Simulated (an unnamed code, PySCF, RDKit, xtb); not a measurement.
**InH2Cl: ranking a sample of isomers**

A sample of isomers of InH2Cl is drawn. Aim: find which of them has the lowest free energy at 298.15 K, then its properties. The sample is small against all isomers, and the most stable one of this formula need not be in it.

The funnel: GFN2-xTB relaxations, single points with a density functional, relaxations at PBE0-D4/def2-SVP, harmonic vibrations, and a last energy at a higher level. All values are calculated.

**1. Candidates**

Isomers were drawn by moving bonds and hydrogen atoms under normal valences; this is a sample, not all of them. O–O, O–halogen and N–halogen bonds and N–N–N chains are not drawn. That gives 1 candidate.

```tsv
label	SMILES	spin
c819	[Cl][InH2]	singlet
```

Candidates are built by distance geometry, with a force field where one applies, in up to four conformers (letters a to d).

**2. Search with GFN2-xTB**

All 2 starts are relaxed the same way. One of them, c819b (drawn by moving bonds, embedded by distance geometry and UFF), in full:

start.xyz reads:

```xyz
4
c819b
Cl    -2.983444    -0.213675    -1.343106
In    -0.845822    -1.119146    -1.674808
H      0.438204    -1.484296    -0.803363
H     -0.877262    -1.752661    -3.171321
```

Started as:

```
$ xtb start.xyz --gfn 2 --opt
```

The log of the run, cut to the lines that bear on the results:

```text
* xtb version 6.7.1
[...]
          :  # basis functions                  22          :
[...]
          :  # electrons                        12          :
[...]
          :  Hamiltonian                  GFN2-xTB          :
[...]
          :  net charge                          0          :
          :  unpaired electrons                  0          :
[...]
   *** convergence criteria satisfied after 13 iterations ***
[...]
   *** GEOMETRY OPTIMIZATION CONVERGED AFTER 8 ITERATIONS ***
[...]
   *** convergence criteria satisfied after 3 iterations ***
[...]
         ::                     SUMMARY                     ::
         :::::::::::::::::::::::::::::::::::::::::::::::::::::
         :: total energy              -6.807894167644 Eh    ::
         :: gradient norm              0.000284591545 Eh/a0 ::
         :: HOMO-LUMO gap              4.432882539819 eV    ::
         ::.................................................::
         :: SCC energy                -6.817713099566 Eh    ::
         :: -> isotropic ES            0.012110852746 Eh    ::
         :: -> anisotropic ES          0.002196180982 Eh    ::
         :: -> anisotropic XC         -0.000142815446 Eh    ::
         :: -> dispersion             -0.001541469151 Eh    ::
         :: repulsion energy           0.009818931922 Eh    ::
         :: add. restraining           0.000000000000 Eh    ::
         :: total charge              -0.000000000000 e     ::
         :::::::::::::::::::::::::::::::::::::::::::::::::::::
[...]
         6        2.0000           -0.4323115             -11.7638 (HOMO)
         7                         -0.2694060              -7.3309 (LUMO)
[...]
     #   Z          covCN         q      C6AA      α(0)
     1  17          0.788    -0.148   103.656    15.574
     2  49          2.595     0.203   275.420    31.451
     3   1          0.903    -0.027     3.581     2.961
     4   1          0.904    -0.027     3.586     2.963
[...]
     #   Z sym  total        # sym  WBO       # sym  WBO       # sym  WBO
 ---------------------------------------------------------------------------
     1  17      1.429 --     2      1.203     4      0.113     3      0.113
     2  49      2.631 --     1      1.203     3      0.714     4      0.714
     3   1      0.999 --     2      0.714     4      0.172     1      0.113
     4   1      0.999 --     2      0.714     3      0.172     1      0.113
 ---------------------------------------------------------------------------
[...]
molecular dipole:
                 x           y           z       tot (Debye)
 q only:        0.467      -0.251      -0.148
   full:        0.422      -0.228      -0.133       1.265
molecular quadrupole (traceless):
[...]
          | TOTAL ENERGY               -6.807894167644 Eh   |
          | GRADIENT NORM               0.000284591545 Eh/α |
          | HOMO-LUMO GAP               4.432882539819 eV   |
           -------------------------------------------------
[...]
```

Hardware: 2 threads of Arm Neoverse V2, shared host.

**3. The minima found**

2 of the 2 relaxations converged; 1 ended on a minimum already found. 1 distinct structure remains:

```tsv
label	start	SMILES after	spin	energy (kcal/mol)
c819b	drawn	[Cl][InH2]	singlet	0.0
```

**4. Screening with a density functional**

A choice of the minima (the low ones first, few conformers of a pattern, up to a cap) and the lowest that fell apart get a single point at r2SCAN-D4/def2-SVP on the tight-binding geometry, and one at HF/STO-3G for comparison. The lowest singlets are also tried as triplets at the same geometry (label ending in t). The first, c819b:

input.yaml reads:

```yaml
crystal:
  periodic: [false, false, false]
  atoms:
    - {symbol: Cl, position_ang: [-2.882844, -0.169439, -1.167946]}
    - {symbol: In, position_ang: [-0.950587, -1.206652, -1.784142]}
    - {symbol: H, position_ang: [0.342916, -1.363578, -0.671201]}
    - {symbol: H, position_ang: [-0.777809, -1.830108, -3.369309]}
basis:
  gaussian:
    orbitals: def2-SVP
hamiltonian:
  xc: r2scan
  dispersion: d4
scf:
  lower_state_search: "off"
output: {orbitals: {seedname: orbitals}}
```

Started as:

```
$ dft run input.yaml --threads 2 --pin off --max-ram 5220MiB --events-out events.jsonl --progress --plain --runs-dir runs
```

The log of the run:

```text
Warning: RAYON_NUM_THREADS=2 ignored (pool sized by the plan → 2); use --threads N
Functional definition: r2SCAN
  name "r2SCAN"
  parameter k0 = 0.174
  parameter k1 = 0.065
  parameter a1 = 4.9479
  exchange = r2scan_x(k0 = k0, k1 = k1, a1 = a1)
  correlation = r2scan_c
these checks for a lower state are left out or cut short: stability, starts, cluster_reference, orbital_swaps, neighbouring_geometries, increment
627 factors; their error is unknown
mean field evaluation 1: about -17725.8530 eV, gradient 1.7e1 eV
mean field evaluation 2: about -17725.5830 eV, gradient 2.1e1 eV
mean field evaluation 4: about -17726.7465 eV, gradient 7.2e-1 eV
mean field evaluation 8: about -17726.7308 eV, gradient 6.2e-2 eV
mean field -17726.73082000 eV, -651.4453420251 hartree, gradient 1.6e-6 eV, S^2 0.000000; 0 other end points of the search recorded, 0 dependent functions left out
reference -17726.73083319 eV, -651.4453425101 hartree; 20, 20 occupied and 34, 34 virtual orbitals, 627 factors
Total energy: -17726.74379818 eV, -651.4458189647 hartree
Checks for a lower state left out: stability, starts, cluster_reference, orbital_swaps, neighbouring_geometries, increment
```

It took 0.86 s on 2 threads of Arm Neoverse V2, shared host.

Relative energies in kcal/mol, each column from its lowest structure that stays in one piece:

```tsv
label	SMILES	spin	GFN2-xTB	HF/STO-3G	r2SCAN-D4/def2-SVP
c819b	[Cl][InH2]	singlet	0.0	0.0	0.0
c819bt	[Cl][InH2]	triplet	–	–	101.2
```

**5. Third filter: density-functional geometries**

2 candidates are relaxed at PBE0-D4/def2-SVP (chosen among the lowest in one piece, with other spins of them). The first, c819b:

input.yaml reads:

```yaml
crystal:
  periodic: [false, false, false]
  atoms:
    - symbol: Cl
      position_ang: [-2.882844, -0.169439, -1.167946]
    - symbol: In
      position_ang: [-0.950587, -1.206652, -1.784142]
    - symbol: H
      position_ang: [0.342916, -1.363578, -0.671201]
    - symbol: H
      position_ang: [-0.777809, -1.830108, -3.369309]
basis:
  gaussian: {orbitals: def2-SVP}
hamiltonian: {xc: {name: PBE0}, dispersion: d4}
scf: {lower_state_search: "off"}
relax: {f_tol: 0.003}
```

Started as:

```
$ dft run input.yaml --threads 2 --pin off --max-ram 5220MiB --events-out events.jsonl --progress --plain --runs-dir runs
```

The log of the run, cut to the lines that bear on the results:

```text
Warning: RAYON_NUM_THREADS=2 ignored (pool sized by the plan → 2); use --threads N
[...]
Functional definition: PBE0
  name "PBE0"
[...]
640 factors; integrals over basis functions are off by at most 3.6e-4 eV
[...]
mean field -17721.44374331 eV, -651.2510455405 hartree, gradient 4.1e-6 eV, S^2 0.000000; 0 other end points of the search recorded, 0 dependent functions left out
[...]
reference -17721.44377438 eV, -651.2510466823 hartree; 20, 20 occupied and 34, 34 virtual orbitals, 640 factors
relax step   1: F+E_penalty+E_count = -17721.49559657 eV  Δ(F+E_penalty+E_count) = +0.000e0 eV  max|allowed force component| = 1.246e0 eV/Å  Δτ_max = 0.0000 Å  (12 SCF iters, accepted)
[...]
relax step   4: F+E_penalty+E_count = -17721.60351366 eV  Δ(F+E_penalty+E_count) = -1.395e-3 eV  max|allowed force component| = 2.545e-2 eV/Å  Δτ_max = 0.0111 Å  (19 SCF iters, accepted)
[...]
relax step   5: F+E_penalty+E_count = -17721.60364050 eV  Δ(F+E_penalty+E_count) = -1.268e-4 eV  max|allowed force component| = 1.021e-3 eV/Å  Δτ_max = 0.0040 Å  (12 SCF iters, accepted)
Total energy: -17721.60367192 eV, -651.2569228088 hartree
Atom 0 at    -2.852384    -0.185369    -1.175200 Å, force     0.000354    -0.000191    -0.000113 eV/Å
Atom 1 at    -0.845908    -1.261013    -1.819129 Å, force     0.001021    -0.000544    -0.000333 eV/Å
Atom 2 at     0.312290    -1.311321    -0.556176 Å, force    -0.000921     0.000269    -0.000344 eV/Å
Atom 3 at    -0.882321    -1.812074    -3.442093 Å, force    -0.000454     0.000466     0.000791 eV/Å
Dipole moment:     0.494410    -0.265047    -0.158668 e Å
Checks for a lower state left out: stability, starts, cluster_reference, orbital_swaps, neighbouring_geometries, increment
```

Run time: 3.6 s. Hardware: 2 threads of Arm Neoverse V2, shared host.

Energy change by step (eV): 0.0000, -0.0793, -0.1065, -0.1079, -0.1080.

After the run. Bond lengths: Cl1–In2 2.366 Å, In2–H3 1.714 Å, In2–H4 1.714 Å. Angles: Cl1–In2–H3 112.7°, Cl1–In2–H4 112.7°, H3–In2–H4 134.6°.

**6. Ranking at PBE0-D4/def2-SVP**

```tsv
label	spin	r2SCAN-D4/def2-SVP (kcal/mol)	PBE0-D4/def2-SVP, relaxed (kcal/mol)	time
c819b	singlet	0.0	0.0	3.6 s
c819bt	triplet	101.2	63.0	17 s
```

c819b: Bond lengths: Cl1–In2 2.366 Å, In2–H3 1.714 Å, In2–H4 1.714 Å. Angles: Cl1–In2–H3 112.7°, Cl1–In2–H4 112.7°, H3–In2–H4 134.6°.

c819bt: Bond lengths: Cl1–In2 2.385 Å, In2–H3 1.915 Å, In2–H4 1.915 Å. Angles: Cl1–In2–H3 110.8°, Cl1–In2–H4 110.8°, H3–In2–H4 56.3°.

**7. Are they minima? Harmonic frequencies**

The lowest few in one piece go on as finalists. Harmonic vibrations at PBE0-D4/def2-SVP test each finalist and give the zero-point energy and the thermal terms. The first, c819b:

input.yaml reads:

```yaml
crystal:
  periodic: [false, false, false]
  atoms:
    - {symbol: Cl, position_ang: [-2.852384, -0.185369, -1.175200]}
    - {symbol: In, position_ang: [-0.845908, -1.261013, -1.819129]}
    - {symbol: H, position_ang: [0.312290, -1.311321, -0.556176]}
    - {symbol: H, position_ang: [-0.882321, -1.812074, -3.442093]}
basis:
  gaussian:
    orbitals: def2-SVP
phonons: {}
scf:
  lower_state_search: off
hamiltonian:
  xc: pbe0
  dispersion: d4
```

Started as:

```
$ dft run input.yaml --threads 2 --pin off --max-ram 5220MiB --events-out events.jsonl --progress --plain --runs-dir runs
```

The log of the run, cut to the lines that bear on the results:

```text
Warning: RAYON_NUM_THREADS=2 ignored (pool sized by the plan → 2); use --threads N
[... 2 set-up lines as earlier in the session ...]
[...]
641 factors; integrals over basis functions are off by at most 3.6e-4 eV
[...]
mean field -17721.55178437 eV, -651.2550159765 hartree, gradient 6.5e-6 eV, S^2 0.000000; 0 other end points of the search recorded, 0 dependent functions left out
[...]
reference -17721.55181580 eV, -651.2550171312 hartree; 20, 20 occupied and 34, 34 virtual orbitals, 641 factors
[...]
641 factors; integrals over basis functions are off by at most 3.6e-4 eV
mean field -17721.55175980 eV, -651.2550150734 hartree, gradient 1.4e-6 eV, S^2 0.000000; 0 other end points of the search recorded, 0 dependent functions left out
[...]
reference -17721.55179122 eV, -651.2550162281 hartree; 20, 20 occupied and 34, 34 virtual orbitals, 641 factors
[...]
641 factors; integrals over basis functions are off by at most 3.6e-4 eV
[...]
641 factors; integrals over basis functions are off by at most 3.6e-4 eV
[...]
mean field -17721.55176732 eV, -651.2550153497 hartree, gradient 2.2e-6 eV, S^2 0.000000; 0 other end points of the search recorded, 0 dependent functions left out
[...]
reference -17721.55179874 eV, -651.2550165045 hartree; 20, 20 occupied and 34, 34 virtual orbitals, 641 factors
Total energy: -17721.60367216 eV, -651.2569228176 hartree
Atom 0 at    -2.852384    -0.185369    -1.175200 Å, force     0.000357    -0.000191    -0.000115 eV/Å
Atom 1 at    -0.845908    -1.261013    -1.819129 Å, force     0.001018    -0.000546    -0.000327 eV/Å
Atom 2 at     0.312290    -1.311321    -0.556176 Å, force    -0.000923     0.000270    -0.000348 eV/Å
Atom 3 at    -0.882321    -1.812074    -3.442093 Å, force    -0.000452     0.000467     0.000789 eV/Å
Dipole moment:     0.494411    -0.265046    -0.158669 e Å
Vibrations: 359.25 416.14 543.60 592.98 1841.24 1852.38 cm⁻¹, zero-point energy 0.347502 eV
Checks for a lower state left out: stability, starts, cluster_reference, orbital_swaps, neighbouring_geometries, increment
```

It took 5.4 s on 2 threads of Arm Neoverse V2, shared host.

**8. Thermal terms of the finalists**

At 298.15 K and 1 atm, ideal gas, rigid rotor and harmonic oscillator:

```tsv
label	SMILES	spin	point group	lowest mode (cm⁻¹)	zero-point (kcal/mol)	G − E (kcal/mol)
c819b	[Cl][InH2]	singlet	C2v	359	8.0	-8.6
c819bt	[Cl][InH2]	triplet	Cs	319	5.2	-12.8
```

**9. Last filter: a higher level**

Single points at CCSD(T)/def2-TZVP on the refined geometries decide the order.

c819b, CCSD(T)/def2-TZVP:

Edit input.yaml of step 7 so:

```diff
@@ -9,8 +9,5 @@
   gaussian:
-    orbitals: def2-SVP
-phonons: {}
-scf:
-  lower_state_search: off
-hamiltonian:
-  xc: pbe0
-  dispersion: d4
+    orbitals: def2-TZVP
+correlation:
+  method: ccsd_t
+  frozen_orbitals: {In: 4, H: 0, Cl: 5}
```

Started as:

```
$ dft run input.yaml --threads 2 --pin off --max-ram 5220MiB --events-out events.jsonl --progress --plain --runs-dir runs
```

The log of the run, cut to the lines that bear on the results:

```text
Warning: RAYON_NUM_THREADS=2 ignored (pool sized by the plan → 2); use --threads N
Functional definition: HF
  name "HF"
[...]
798 factors; integrals over basis functions are off by at most 1.1e-3 eV
[...]
mean field -17685.28584802 eV, -649.9222673973 hartree, gradient 1.0e-6 eV, S^2 0.000000; 0 other end points of the search recorded, 0 dependent functions left out
9 core orbitals not correlated: weight in the atoms' cores, before any rotation towards them, 1.000 or more for the frozen orbitals, at most 0.000 for the correlated occupied ones
reference -17685.28584802 eV, -649.9222673973 hartree; 11, 11 occupied and 79, 79 virtual orbitals, 798 factors
second order -12.72730474 eV of doubles, -0.00000000 eV of singles
cycle   1  -12.97283666 eV  change   -2.5e-1 eV  update   8.5e-2
[...]
cycle   9  -13.35557488 eV  change   -1.3e-5 eV  update   2.1e-5
perturbative correction -0.43426540 eV, -0.0159589591 hartree
Total energy: -17699.07568830 eV, -650.4290346805 hartree
```

Run time: 2.4 s. Hardware: 2 threads of Arm Neoverse V2, shared host.

**10. c819bt at CCSD(T)/def2-TZVP**

input.yaml reads:

```yaml
crystal:
  periodic: [false, false, false]
  atoms:
    - {symbol: Cl, position_ang: [-2.878804, 0.108543, -1.216319]}
    - {symbol: In, position_ang: [-1.464889, -1.795267, -1.469461]}
    - {symbol: H, position_ang: [0.379288, -1.297444, -1.328776]}
    - {symbol: H, position_ang: [-0.303919, -1.585609, -2.978043]}
basis:
  gaussian:
    orbitals: def2-TZVP
scf:
  omitted_lower_state_checks: [cluster_reference]
correlation:
  method: ccsd_t
  frozen_orbitals: {In: 4, H: 0, Cl: 5}
magnetization:
  spin_polarized: true
  initial_magnetization: 2
```

Started as:

```
$ dft run input.yaml --threads 2 --pin off --max-ram 5220MiB --events-out events.jsonl --progress --plain --runs-dir runs
```

The log of the run, cut to the lines that bear on the results:

```text
Warning: RAYON_NUM_THREADS=2 ignored (pool sized by the plan → 2); use --threads N
[... 2 set-up lines as earlier in the session ...]
[...]
797 factors; integrals over basis functions are off by at most 1.1e-3 eV
[...]
mean field -17682.73588655 eV, -649.8285580419 hartree, gradient 2.6e-6 eV, S^2 2.040775; 0 other end points of the search recorded, 0 dependent functions left out
9 core orbitals not correlated: weight in the atoms' cores, before any rotation towards them, 1.000 or more for the frozen orbitals, at most 0.000 for the correlated occupied ones
reference -17682.73588655 eV, -649.8285580419 hartree; 12, 10 occupied and 78, 80 virtual orbitals, 797 factors
second order -12.34479796 eV of doubles, -0.00000000 eV of singles
cycle   1  -12.52210240 eV  change   -1.8e-1 eV  update   9.2e-2
[...]
cycle  12  -12.95303123 eV  change   -1.6e-6 eV  update   6.4e-6
perturbative correction -0.44754352 eV, -0.0164469211 hartree
Total energy: -17696.13646130 eV, -650.3210200806 hartree
Checks for a lower state left out: cluster_reference
```

Wall time 17 s (2 threads of Arm Neoverse V2, shared host); peak memory 0.71 GiB.

**11. Putting it together**

Energies in kcal/mol from c819b; G adds the thermal terms to the CCSD(T)/def2-TZVP energy. The columns left of the relaxed level are at the tight-binding geometries.

```tsv
label	SMILES	spin	r2SCAN-D4/def2-SVP	PBE0-D4/def2-SVP	HF/def2-TZVP	MP2/def2-TZVP	CCSD(T)/def2-TZVP	G	share at equilibrium	T1
c819b	[Cl][InH2]	singlet	0.0	0.0	0.0	0.0	0.0	0.0	100.0 %	0.014
c819bt	[Cl][InH2]	triplet	101.2	63.0	58.8	67.6	67.8	63.6	< 0.1 %	0.019
```

Lowest found: c819b, `[Cl][InH2]`, a singlet of point group C2v. Bond lengths: Cl1–In2 2.366 Å, In2–H3 1.714 Å, In2–H4 1.714 Å. Angles: Cl1–In2–H3 112.7°, Cl1–In2–H4 112.7°, H3–In2–H4 134.6°.

```xyz
4

Cl   -2.8524   -0.1854   -1.1752
In   -0.8459   -1.2610   -1.8191
H     0.3123   -1.3113   -0.5562
H    -0.8823   -1.8121   -3.4421
```

**12. Density, orbitals and dipole (PBE0/def2-TZVPD)**

input.yaml reads:

```yaml
crystal:
  periodic: [false, false, false]
  atoms:
    - {symbol: Cl, position_ang: [-2.852384, -0.185369, -1.175200]}
    - {symbol: In, position_ang: [-0.845908, -1.261013, -1.819129]}
    - {symbol: H, position_ang: [0.312290, -1.311321, -0.556176]}
    - {symbol: H, position_ang: [-0.882321, -1.812074, -3.442093]}
basis:
  gaussian: {orbitals: def2-TZVPD}
output: {forces: true, orbitals: {seedname: orbitals}}
hamiltonian: {xc: pbe0}
```

Started as:

```
$ dft run input.yaml --threads 2 --pin off --max-ram 5220MiB --events-out events.jsonl --progress --plain --runs-dir runs
```

The log of the run, cut to the lines that bear on the results:

```text
Warning: RAYON_NUM_THREADS=2 ignored (pool sized by the plan → 2); use --threads N
[... 2 set-up lines as earlier in the session ...]
[...]
923 factors; their error is unknown
[...]
mean field -17726.17152703 eV, -651.4247883879 hartree, gradient 3.3e-5 eV, S^2 0.000000; 0 other end points of the search recorded, 0 dependent functions left out
[...]
reference -17726.17157362 eV, -651.4247901000 hartree; 20, 20 occupied and 100, 100 virtual orbitals, 923 factors
Total energy: -17726.17157362 eV, -651.4247901000 hartree
Atom 0 at    -2.852384    -0.185369    -1.175200 Å, force     0.219555    -0.117700    -0.070461 eV/Å
Atom 1 at    -0.845908    -1.261013    -1.819129 Å, force    -0.116570     0.062492     0.037410 eV/Å
Atom 2 at     0.312290    -1.311321    -0.556176 Å, force    -0.090078     0.011430    -0.076688 eV/Å
Atom 3 at    -0.882321    -1.812074    -3.442093 Å, force    -0.012907     0.043778     0.109739 eV/Å
Dipole moment:     0.524244    -0.281040    -0.168243 e Å
```

It took 1.9 s on 2 threads of Arm Neoverse V2, shared host.

**13. Frequencies after a tight-binding relaxation (GFN2-xTB)**

start.xyz reads:

```xyz
4
c819b
Cl    -2.852384    -0.185369    -1.175200
In    -0.845908    -1.261013    -1.819129
H      0.312290    -1.311321    -0.556176
H     -0.882321    -1.812074    -3.442093
```

Started as:

```
$ xtb start.xyz --gfn 2 --ohess tight
```

The log of the run, cut to the lines that bear on the results:

```text
* xtb version 6.7.1
[...]
          :  # basis functions                  22          :
[...]
          :  # electrons                        12          :
[...]
          :  Hamiltonian                  GFN2-xTB          :
[...]
          :  net charge                          0          :
          :  unpaired electrons                  0          :
[...]
   *** convergence criteria satisfied after 11 iterations ***
[...]
   *** GEOMETRY OPTIMIZATION CONVERGED AFTER 6 ITERATIONS ***
[...]
   *** convergence criteria satisfied after 3 iterations ***
[...]
         ::                     SUMMARY                     ::
         :::::::::::::::::::::::::::::::::::::::::::::::::::::
         :: total energy              -6.807894798439 Eh    ::
         :: gradient norm              0.000331930605 Eh/a0 ::
         :: HOMO-LUMO gap              4.432931610903 eV    ::
         ::.................................................::
         :: SCC energy                -6.817710817405 Eh    ::
         :: -> isotropic ES            0.012114193390 Eh    ::
         :: -> anisotropic ES          0.002198610045 Eh    ::
         :: -> anisotropic XC         -0.000147711204 Eh    ::
         :: -> dispersion             -0.001541279581 Eh    ::
         :: repulsion energy           0.009816018965 Eh    ::
         :: add. restraining           0.000000000000 Eh    ::
         :: total charge               0.000000000000 e     ::
         :::::::::::::::::::::::::::::::::::::::::::::::::::::
[...]
         6        2.0000           -0.4323152             -11.7639 (HOMO)
         7                         -0.2694079              -7.3310 (LUMO)
[...]
     #   Z          covCN         q      C6AA      α(0)
     1  17          0.788    -0.149   103.659    15.575
     2  49          2.595     0.203   275.414    31.450
     3   1          0.904    -0.027     3.583     2.961
     4   1          0.904    -0.027     3.583     2.961
[...]
molecular dipole:
                 x           y           z       tot (Debye)
 q only:        0.467      -0.250      -0.150
   full:        0.423      -0.227      -0.136       1.267
molecular quadrupole (traceless):
[...]
          | TOTAL ENERGY               -6.807894798440 Eh   |
          | TOTAL ENTHALPY             -6.792065731175 Eh   |
          | TOTAL FREE ENERGY          -6.823678201831 Eh   |
          | GRADIENT NORM               0.000331804571 Eh/α |
[...]
```

Hardware: 2 threads of Arm Neoverse V2, shared host.

(Part 1 of 2 ends here.)
